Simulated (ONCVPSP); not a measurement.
# Ac, ONCV: a sweep of the radius of the f waves

Aim: generate and test one potential in full, then change the radius of the f waves and see what happens to hardness, ghosts and transferability.

Program: ONCVPSP 4.0.1. Reference atom: PBE, scalar-relativistic, spherical and spin-unpolarised. All values are calculated.

8 further runs of the same task are left out: 7 that didn't finish, 1 set aside as unsound or not needed.

## Step 1: The atom and the settings

The settings as typed:

* element: actinium (Ac, Z = 89)
* type: optimised norm-conserving Vanderbilt (ONCV)
* frozen core: [Xe] 4f14 5d10
* valence charge: 11
* reference configuration: 6s2 6p6 6d1 7s2
* partial waves: 6s+7s: rc 2.60 bohr, ncon 3, nbas 8, qcut 4.6 1/bohr, 2 projectors; 6p: rc 3.00 bohr, ncon 4, nbas 7, qcut 3.8 1/bohr, 2 projectors, debl 1 Ha; 6d: rc 3.70 bohr, ncon 4, nbas 9, qcut 3.4 1/bohr, 2 projectors, debl 1.2 Ha; f scattering state at 0.07 Ha: rc 2.80 bohr, ncon 4, nbas 9, qcut 4.5 1/bohr, 2 projectors, debl 2.2 Ha
* local potential: polynomial inside 2.50 bohr (lpopt 5, dvloc0 6 Ha)
* core correction: not asked for

The outer shells as boxes (Hund's rule for the drawing; the calculation is spin-unpolarised):

```
[Xe] core
4f [↑↓][↑↓][↑↓][↑↓][↑↓][↑↓][↑↓]
5d [↑↓][↑↓][↑↓][↑↓][↑↓]
6s [↑↓]
6p [↑↓][↑↓][↑↓]
6d [↑ ][  ][  ][  ][  ]
7s [↑↓]
```

The nodes and maxima of the atom's own shells, from an earlier all-electron run, set the scale for the radii.

All-electron outer shells of the reference configuration (PBE, scalar-relativistic, ld1.x):

```json
{"shell": "5d", "level (eV)": "-80.13", "outermost node (bohr)": "0.45", "outermost maximum (bohr)": "0.86"}
{"shell": "6s", "level (eV)": "-40.59", "outermost node (bohr)": "0.84", "outermost maximum (bohr)": "1.45"}
{"shell": "6p", "level (eV)": "-20.12", "outermost node (bohr)": "0.95", "outermost maximum (bohr)": "1.75"}
{"shell": "7s", "level (eV)": "-3.94", "outermost node (bohr)": "1.90", "outermost maximum (bohr)": "3.76"}
{"shell": "6d", "level (eV)": "-2.25", "outermost node (bohr)": "1.17", "outermost maximum (bohr)": "2.65"}
{"shell": "7p", "level (eV)": "-1.18", "outermost node (bohr)": "2.40", "outermost maximum (bohr)": "5.20"}
```

## Step 2: The first potential

Ac.dat reads:

```
# ATOM AND REFERENCE CONFIGURATION
# atsym  z   nc   nv     iexc    psfile
  Ac 89.00   13    4        4      upf
#
#   n    l    f
    1    0    2.00
    2    0    2.00
    2    1    6.00
    3    0    2.00
    3    1    6.00
    3    2   10.00
    4    0    2.00
    4    1    6.00
    4    2   10.00
    4    3   14.00
    5    0    2.00
    5    1    6.00
    5    2   10.00
    6    0    2.00
    6    1    6.00
    6    2    1.00
    7    0    2.00
#
# PSEUDOPOTENTIAL AND OPTIMIZATION
# lmax
    3
#
#   l,   rc,      ep,       ncon, nbas, qcut
    0    2.60    0.00    3    8    4.60
    1    3.00    0.00    4    7    3.80
    2    3.70    0.00    4    9    3.40
    3    2.80    0.07    4    9    4.50
#
# LOCAL POTENTIAL
# lloc, lpopt,  rc(5),   dvloc0
    4    5    2.50    6.00
#
# VANDERBILT-KLEINMAN-BYLANDER PROJECTORs
# l, nproj, debl
    0    2    1.40
    1    2    1.00
    2    2    1.20
    3    2    2.20
#
# MODEL CORE CHARGE
# icmod, fcfact, rcfact
    0    0.00    0.00
#
# LOG DERIVATIVE ANALYSIS
# epsh1, epsh2, depsh
   -3.00    5.00    0.02
#
# OUTPUT GRID
# rlmax, drl
    6.00    0.01
#
# TEST CONFIGURATIONS
# ncnf
    4
# nvcnf
#   n    l    f
    4
    6    0    2.00
    6    1    6.00
    6    2    1.00
    7    0    1.00
#
    4
    6    0    2.00
    6    1    6.00
    6    2    1.00
    7    0    0.00
#
    4
    6    0    2.00
    6    1    6.00
    6    2    0.00
    7    0    0.00
#
    5
    6    0    2.00
    6    1    6.00
    6    2    1.00
    7    0    1.00
    7    1    1.00
#
```

On the command line:

```sh
oncvpsp.x < Ac.dat > Ac.out
```

The output, Ac.out (without the consistency checks and plot data):

```text
ONCVPSP  (Optimized Norm-Conservinng Vanderbilt PSeudopotential)
scalar-relativistic version 4.0.1

#   n    l    f        energy (Ha)
    1    0    2.00    -3.9367596E+03
    2    0    2.00    -7.2674669E+02
    2    1    6.00    -6.0996297E+02
    3    0    2.00    -1.8122699E+02
    3    1    6.00    -1.4853843E+02
    3    2   10.00    -1.1881101E+02
    4    0    2.00    -4.5031285E+01
    4    1    6.00    -3.4345182E+01
    4    2   10.00    -2.3124342E+01
    4    3   14.00    -1.1052745E+01
    5    0    2.00    -9.6571554E+00
    5    1    6.00    -6.4360339E+00
    5    2   10.00    -2.9446859E+00
    6    0    2.00    -1.4915869E+00
    6    1    6.00    -7.3944880E-01
    6    2    1.00    -8.2770368E-02
    7    0    2.00    -1.4497874E-01

Reference configufation results
  iterations    26
  all-electron total energy (Ha)   -2.57038766D+04

Begin loop to  construct optimized pseudo wave functions
and semi-local pseudopoentials for all angular momenta

Calculating optimized projector #   1

 for l=   0

    Fraction of norm inside rc  0.960055
    Optimizing pswf for qcut=   4.60 a_B^-1,  ecut=  10.58 Ha
    Residual kinetic energy error=  1.88D-06 Ha

    Energy error per electron        Cutoff
         Ha          eV             Ha
         0.01000     0.27211        4.82
         0.00100     0.02721        6.92
         0.00010     0.00272        8.43
         0.00001     0.00027        9.58

Calculating optimized projector #   2

 for l=   0

    Fraction of norm inside rc  0.084644
    Optimizing pswf for qcut=   4.60 a_B^-1,  ecut=  10.58 Ha
    Residual kinetic energy error=  2.57D-06 Ha

    Energy error per electron        Cutoff
         Ha          eV             Ha
         0.01000     0.27211        3.24
         0.00100     0.02721        6.62
         0.00010     0.00272        8.40
         0.00001     0.00027        9.74

   Wellstate for l =  1  n =  8
     eigenvalue =   0.2606
     asymptotic potential =   0.7606
     half-point radius = 10.3808

Calculating optimized projector #   1

 for l=   1

    Fraction of norm inside rc  0.925944
    Optimizing pswf for qcut=   3.80 a_B^-1,  ecut=   7.23 Ha
    Residual kinetic energy error=  7.50D-06 Ha

    Energy error per electron        Cutoff
         Ha          eV             Ha
         0.01000     0.27211        3.00
         0.00100     0.02721        3.84
         0.00010     0.00272        4.86
         0.00001     0.00027        6.85

Calculating optimized projector #   2

 for l=   1

    Fraction of norm inside rc  0.073805
    Optimizing pswf for qcut=   3.80 a_B^-1,  ecut=   7.23 Ha
    Residual kinetic energy error=  3.35D-05 Ha

    Energy error per electron        Cutoff
         Ha          eV             Ha
         0.01000     0.27211        2.42
         0.00100     0.02721        3.51
         0.00010     0.00272        5.04
         0.00001     0.00027       12.27

   Wellstate for l =  2  n =  8
     eigenvalue =   1.1172
     asymptotic potential =   1.6172
     half-point radius =  6.0344

Calculating optimized projector #   1

 for l=   2

    Fraction of norm inside rc  0.616919
    Optimizing pswf for qcut=   3.40 a_B^-1,  ecut=   5.78 Ha
    Residual kinetic energy error=  2.51D-06 Ha

    Energy error per electron        Cutoff
         Ha          eV             Ha
         0.01000     0.27211        2.63
         0.00100     0.02721        3.72
         0.00010     0.00272        4.66
         0.00001     0.00027        5.45

Calculating optimized projector #   2

 for l=   2

    Fraction of norm inside rc  0.310311
    Optimizing pswf for qcut=   3.40 a_B^-1,  ecut=   5.78 Ha
    Residual kinetic energy error=  1.42D-04 Ha

    Energy error per electron        Cutoff
         Ha          eV             Ha
         0.01000     0.27211        3.61
         0.00100     0.02721        4.83
         0.00010     0.00272        5.94
         0.00001     0.00027       10.29

WARNING wellstate: localized bound state found for n= 5 l= 3
WARNING this state with energy  0.00110515
WARNING will be used for the first projector

   Wellstate for l =  3  n =  8
     eigenvalue =   2.2011
     asymptotic potential =   2.7011
     half-point radius =  5.3196

Calculating optimized projector #   1

 for l=   3

    Fraction of norm inside rc  0.772621
    Optimizing pswf for qcut=   4.49 a_B^-1,  ecut=  10.09 Ha
    Residual kinetic energy error=  3.88D-03 Ha

    Energy error per electron        Cutoff
         Ha          eV             Ha
         0.01000     0.27211        9.21
         0.00100     0.02721       26.45
         0.00010     0.00272       70.95

Calculating optimized projector #   2

 for l=   3

    Fraction of norm inside rc  0.215872
    Optimizing pswf for qcut=   4.49 a_B^-1,  ecut=  10.09 Ha
    Residual kinetic energy error=  8.45D-02 Ha

    Energy error per electron        Cutoff
         Ha          eV             Ha
         0.01000     0.27211       27.35
         0.00100     0.02721       53.32
         0.00010     0.00272       63.19
         0.00001     0.00027       89.23

Construct Vanderbilt / Kleinmman-Bylander projectors

B matrix Hermiticity error, ll=   0
   1   2    1.1142E-04

  Orthonormal projector coefficients -3.6481E+00 -1.0802E+00

B matrix Hermiticity error, ll=   1
   1   2   -5.6422E-05

  Orthonormal projector coefficients -3.3471E+00 -1.3586E+00

B matrix Hermiticity error, ll=   2
   1   2   -5.3752E-05

  Orthonormal projector coefficients -5.5455E+00 -1.9913E+00

B matrix Hermiticity error, ll=   3
   1   2    1.6393E-04

  Orthonormal projector coefficients -7.0042E+00 -3.0246E+00

Pseudoatom total energy  -29.934999

Diagnostic tests using Vanderbilt-Kleinman-Bylander pseudopotentials
  1 or more projectors used as specified by nproj input data

   l    rcore       rmatch      e in        delta e   norm test  slope test

   0   2.6048094   2.6838970  -1.4915869   0.0000044   1.0001719   1.0001676
   0   2.6048094   2.6838970  -0.1449787   0.0000026   1.0000308   1.0000062

   1   3.0069589   3.0982566  -0.7394488  -0.0000004   1.0000857   1.0000858
   1   3.0069589   3.0982566   0.2605512   0.0000034   1.0001115   1.0001115

   2   3.7072921   3.8198536  -0.0827704  -0.0000006   1.0000051   1.0000000
   2   3.7072921   3.8198536   1.1172296   0.0000053   1.0001674   1.0001674

   3   2.8154622   2.9009457   0.0011051   0.0000000   1.0001115   1.0001115
   3   2.8154622   2.9009457   2.2011051   0.0000029   1.0000815   1.0000815

 Testing for bound ghosts
   n   l    E NL Schr. Eq   E Basis Diag.   E Cutoff

   1   0       -1.491583       -1.491580     39.05
   2   0       -0.144976       -0.132627     39.05

   2   1       -0.739449       -0.739436     24.81

   3   2       -0.082771       -0.082345     32.23

 Testing for highly-localized positive-energy ghosts
       l    <radius>/rc     E Basis Diag.   E Cutoff

Test configuration 0

   n   l     f        eae           eps        diff
   1   0  2.0000-3936.75964276
   2   0  2.0000 -726.74668647
   2   1  6.0000 -609.96296862
   3   0  2.0000 -181.22699204
   3   1  6.0000 -148.53842503
   3   2 10.0000 -118.81100840
   4   0  2.0000  -45.03128508
   4   1  6.0000  -34.34518221
   4   2 10.0000  -23.12434158
   4   3 14.0000  -11.05274549
   5   0  2.0000   -9.65715540
   5   1  6.0000   -6.43603385
   5   2 10.0000   -2.94468589
   6   0  2.0000   -1.49158693   -1.49158257    4.36D-06
   6   1  6.0000   -0.73944880   -0.73944919   -3.91D-07
   6   2  1.0000   -0.08277037   -0.08277093   -5.66D-07
   7   0  2.0000   -0.14497874   -0.14497617    2.58D-06

    Total energies and differences
      AE_ref= -2.57038766D+04  AE_tst= -2.57038766D+04  dif=  0.00D+00
      PS_ref= -2.99349995D+01  PS_tst= -2.99349995D+01  dif=  2.63D-12
      PSP excitation error= -2.63D-12

Test configuration 1

   n   l     f        eae           eps        diff
   1   0  2.0000-3936.97444227
   2   0  2.0000 -726.96091656
   2   1  6.0000 -610.17719622
   3   0  2.0000 -181.44124361
   3   1  6.0000 -148.75267554
   3   2 10.0000 -119.02522792
   4   0  2.0000  -45.24551349
   4   1  6.0000  -34.55939204
   4   2 10.0000  -23.33852785
   4   3 14.0000  -11.26693063
   5   0  2.0000   -9.87109469
   5   1  6.0000   -6.64983989
   5   2 10.0000   -3.15813610
   6   0  2.0000   -1.70407783   -1.70470800   -6.30D-04
   6   1  6.0000   -0.95085297   -0.95095478   -1.02D-04
   6   2  1.0000   -0.27369279   -0.27354253    1.50D-04
   7   0  1.0000   -0.31870128   -0.31874726   -4.60D-05

    Total energies and differences
      AE_ref= -2.57038766D+04  AE_tst= -2.57036466D+04  dif=  2.30D-01
      PS_ref= -2.99349995D+01  PS_tst= -2.97048779D+01  dif=  2.30D-01
      PSP excitation error= -8.73D-05

Test configuration 2

   n   l     f        eae           eps        diff
   1   0  2.0000-3937.22573634
   2   0  2.0000 -727.21147405
   2   1  6.0000 -610.42774363
   3   0  2.0000 -181.69177052
   3   1  6.0000 -149.00319744
   3   2 10.0000 -119.27572272
   4   0  2.0000  -45.49592035
   4   1  6.0000  -34.80975974
   4   2 10.0000  -23.58885545
   4   3 14.0000  -11.51725124
   5   0  2.0000  -10.12084807
   5   1  6.0000   -6.89931924
   5   2 10.0000   -3.40697541
   6   0  2.0000   -1.95050922   -1.95189575   -1.39D-03
   6   1  6.0000   -1.19388860   -1.19407697   -1.88D-04
   6   2  1.0000   -0.49092224   -0.49043502    4.87D-04

    Total energies and differences
      AE_ref= -2.57038766D+04  AE_tst= -2.57032332D+04  dif=  6.43D-01
      PS_ref= -2.99349995D+01  PS_tst= -2.92912880D+01  dif=  6.44D-01
      PSP excitation error= -2.53D-04

Test configuration 3

psatom: WARNING lschvkbb convergence error n,l,iter=   3   2   4
ea(ii),et,emin,emax -8.947490E-02 -9.842240E-02 -9.842240E-02 -9.842240E-02
run_config: WARNING for fully non-local PS atom, stg. 1
 WARNING no output for configuration 4

Test configuration 4

   n   l     f        eae           eps        diff
   1   0  2.0000-3936.80871417
   2   0  2.0000 -726.79556373
   2   1  6.0000 -610.01181777
   3   0  2.0000 -181.27598021
   3   1  6.0000 -148.58740945
   3   2 10.0000 -118.85997863
   4   0  2.0000  -45.08030013
   4   1  6.0000  -34.39418522
   4   2 10.0000  -23.17333246
   4   3 14.0000  -11.10174020
   5   0  2.0000   -9.70603861
   5   1  6.0000   -6.48481412
   5   2 10.0000   -2.99324279
   6   0  2.0000   -1.53988530   -1.54013193   -2.47D-04
   6   1  6.0000   -0.78653434   -0.78647316    6.12D-05
   6   2  1.0000   -0.11735824   -0.11726015    9.81D-05
   7   0  1.0000   -0.17236110   -0.17237835   -1.73D-05
   7   1  1.0000   -0.06515211   -0.06516172   -9.60D-06

    Total energies and differences
      AE_ref= -2.57038766D+04  AE_tst= -2.57037723D+04  dif=  1.04D-01
      PS_ref= -2.99349995D+01  PS_tst= -2.98306112D+01  dif=  1.04D-01
      PSP excitation error= -1.34D-05
```

It took 6.1 s on 1 thread of Intel Xeon Platinum 8488C, shared host.

The projector energies used in the f channel were 0.001, 2.201 Ha; the program set a typed value aside.

Partial waves on a coarse radial grid (AE all-electron, PS pseudo):

| r (bohr) | 6s AE | 6s PS | 6p AE | 6p PS |
| --- | --- | --- | --- | --- |
| 0.185 | 0.0894 | 0.1261 | 0.0378 | 0.0234 |
| 0.370 | 0.0410 | 0.2580 | 0.1330 | 0.0905 |
| 0.555 | -0.5218 | 0.3969 | -0.3772 | 0.1928 |
| 0.740 | -0.2740 | 0.5371 | -0.3827 | 0.3175 |
| 0.925 | 0.2621 | 0.6665 | -0.0538 | 0.4491 |
| 1.110 | 0.6859 | 0.7700 | 0.3180 | 0.5724 |
| 1.295 | 0.9048 | 0.8335 | 0.6004 | 0.6741 |
| 1.480 | 0.9567 | 0.8492 | 0.7678 | 0.7450 |
| 1.665 | 0.9039 | 0.8174 | 0.8372 | 0.7808 |
| 1.850 | 0.7977 | 0.7463 | 0.8359 | 0.7818 |
| 2.035 | 0.6728 | 0.6498 | 0.7895 | 0.7519 |
| 2.220 | 0.5499 | 0.5429 | 0.7182 | 0.6979 |
| 2.405 | 0.4393 | 0.4383 | 0.6362 | 0.6281 |
| 2.590 | 0.3450 | 0.3450 | 0.5529 | 0.5508 |
| 2.775 | 0.2676 | 0.2675 | 0.4737 | 0.4734 |
| 2.960 | 0.2055 | 0.2055 | 0.4014 | 0.4014 |
| 3.145 | 0.1566 | 0.1566 | 0.3375 | 0.3374 |
| 3.330 | 0.1187 | 0.1187 | 0.2819 | 0.2819 |
| 3.515 | 0.0895 | 0.0895 | 0.2343 | 0.2343 |
| 3.700 | 0.0673 | 0.0673 | 0.1939 | 0.1939 |
| 3.885 | 0.0504 | 0.0504 | 0.1600 | 0.1600 |
| 4.070 | 0.0376 | 0.0376 | 0.1316 | 0.1316 |
| 4.255 | 0.0280 | 0.0280 | 0.1079 | 0.1079 |
| 4.440 | 0.0208 | 0.0208 | 0.0883 | 0.0883 |
| 4.625 | 0.0155 | 0.0155 | 0.0721 | 0.0721 |
| 4.810 | 0.0115 | 0.0115 | 0.0588 | 0.0588 |

## Step 3: Transferability, from the output's test configurations

1 test gave no usable energy difference (6s2 6p6 6d0 7s0).

The tests as a table, with energies relative to 6s2 6p6 6d1 7s2.

```csv
valence configuration,charge,ΔE all-electron (eV),error AE − PS (meV)
6s2 6p6 6d1 7s1,+1,6.260,-2.4
6s2 6p6 6d1 7s0,+2,17.509,-6.9
6s2 6p6 6d1 7s1 7p1,0,2.840,-0.4
```

## Step 4: Scattering by logarithmic derivatives

Taken from the files of the generation run. The phase is arctan(r·R′/R) of the radial function R, unwrapped, with energies in Ha. A pole is an energy at which the radial function vanishes at the test radius. The pseudo phase is shifted by a multiple of π to meet the all-electron one at the reference energy. Levels narrower than the energy grid can be missing from the poles. 

| channel | radius (bohr) | reference (Ha) | poles AE | poles PS | window around the reference with phases within 0.05 rad (Ha) | largest difference near zero (rad) |
| --- | --- | --- | --- | --- | --- | --- |
| s | 2.64 | -0.14 | -1.33, 2.63 | -1.33, 2.62 | below 4.4 | 0.000 |
| p | 3.04 | -0.74 | -0.57, 2.32 | -0.57, 2.28 | below 3.4 | 0.000 |
| d | 3.75 | -0.08 | -2.94, 0.17, 1.99, 4.82 | 0.17, 1.97, 3.37 | -2.9 to 2.5 | 0.000 |
| f | 2.85 | 0.00 | 0.16, 2.46 | 0.17, 2.47 | below 0.5 | 0.025 |

Phases (rad) along the scan:

| E (Ha) | f AE | f PS | p AE | p PS |
| --- | --- | --- | --- | --- |
| -2.98 | 1.408 | 1.409 | 1.398 | 1.398 |
| -2.54 | 1.393 | 1.394 | 1.376 | 1.376 |
| -2.10 | 1.373 | 1.375 | 1.343 | 1.343 |
| -1.66 | 1.345 | 1.348 | 1.281 | 1.281 |
| -1.22 | 1.300 | 1.305 | 1.092 | 1.092 |
| -0.78 | 1.215 | 1.224 | -1.190 | -1.190 |
| -0.34 | 0.908 | 0.930 | -1.721 | -1.721 |
| 0.10 | -1.464 | -1.460 | -1.981 | -1.981 |
| 0.54 | -1.989 | -1.935 | -3.006 | -3.007 |
| 0.98 | -3.359 | -3.066 | -4.303 | -4.304 |
| 1.42 | -4.379 | -4.347 | -4.551 | -4.553 |
| 1.86 | -4.588 | -4.585 | -4.649 | -4.652 |
| 2.30 | -4.685 | -4.685 | -4.710 | -4.715 |
| 2.74 | -4.758 | -4.752 | -4.764 | -4.775 |
| 3.18 | -4.845 | -4.814 | -4.830 | -4.859 |
| 3.62 | -5.031 | -4.893 | -4.961 | -5.105 |
| 4.06 | -6.292 | -5.030 | -5.625 | -7.083 |
| 4.50 | -7.528 | -5.407 | -7.425 | -7.647 |
| 4.94 | -7.704 | -6.695 | -7.676 | -7.755 |

## Step 5: Plane-wave cutoff and ghosts

From the same output: the cutoffs (Ha) at which the residual kinetic energy of the hardest occupied pseudo-wave falls to 1 and 0.1 mHa per electron are 6.9 Ha and 8.4 Ha.

The program's own ghost test: no bound ghost flagged; no localised positive-energy state flagged.

Cutoff (Ha) at which the first wave of each channel reaches a given error (Ha per electron):

| error | s | p | d | f |
| --- | --- | --- | --- | --- |
| 1.0e-02 | 4.8 | 3.0 | 2.6 | 9.2 |
| 3.2e-03 | 6.1 | 3.4 | 3.3 | 11.1 |
| 1.0e-03 | 6.9 | 3.8 | 3.7 | 26.5 |
| 3.2e-04 | 7.8 | 4.3 | 4.2 | 42.1 |
| 1.0e-04 | 8.4 | 4.9 | 4.7 | 71.0 |

(Part 1 of 3 ends here.)
